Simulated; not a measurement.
This script makes vertical energies of changing the electron count of CaI with the DFT code, driven from Python.

`cai.py`
```python
import dft as az
from ase import Atoms

config = {
    "basis_set": "def2-SVPD",
    "functional": "b3lyp",
}


def total_energy(molecule, charge=0, unpaired=0):
    calc = (
        molecule.calculation()
        .basis(gaussian=config["basis_set"])
        .functional(config["functional"])
    )
    if charge:
        calc = calc.charge(charge)
    if unpaired:
        calc = calc.spin("collinear", total=unpaired)
    return calc.run(threads=1, backend="cpu").report["free_energy_ev"]

atoms = Atoms(["Ca", "I"], positions=[
    (0.0, 0.0, 0.0),
    (0.0, 0.0, 2.9),
])
molecule = az.Crystal.molecule_from_ase(atoms)

parent = total_energy(molecule, 0, 1)
cation = total_energy(molecule, 1, 0)
print(f"E(N)   = {parent:.5f} eV")
print(f"E(N-1) = {cation:.5f} eV  (0 unpaired)")
print(f"vertical ionisation energy {cation - parent:.3f} eV")
anion = total_energy(molecule, -1, 0)
print(f"E(N+1) = {anion:.5f} eV  (0 unpaired)")
print(f"vertical electron affinity {parent - anion:.3f} eV" + ("" if anion < parent else " (unbound in this basis)"))
print(f"fundamental gap IP - EA = {cation + anion - 2 * parent:.3f} eV")
```

What does it cost to change the electron count at this fixed geometry?

At this unrelaxed geometry removing an electron costs 6.22 eV and adding one releases 1.34 eV.

The run itself:

```console
$ python cai.py
E(N)   = -26541.21627 eV
E(N-1) = -26534.99306 eV  (0 unpaired)
vertical ionisation energy 6.223 eV
E(N+1) = -26542.55836 eV  (0 unpaired)
vertical electron affinity 1.342 eV
fundamental gap IP - EA = 4.881 eV
```

Notes:
- Total energies depend on the basis set; only differences at equal settings carry meaning.
- The geometry is a force-field or estimated start, not a minimum of this method, and the basis set is short of its limit. All parts are taken at fixed geometry, without zero-point energy. At an unrelaxed start these energies can be a whole eV from those at the minimum, and a small affinity can change sign.
- def2 sets replace the cores of elements past krypton by effective core potentials.
- The run takes the species as open-shell (spin multiplicity 2), which needn't be its ground state.
- b3lyp holds the VWN-RPA fit, as in Gaussian; the form of ORCA and Turbomole is b3lyp5.
- Only the spin states typed were run; another state of an ion can lie lower, by up to an eV or two.
- The spin state was assumed, and another may lie lower.
- Wall time of the script: 12 s on 1 thread of Intel(R) Xeon(R) Platinum 8259CL CPU @ 2.50GHz (Skylake/Cascade Lake) (shared host), peak memory 0.25 GiB.
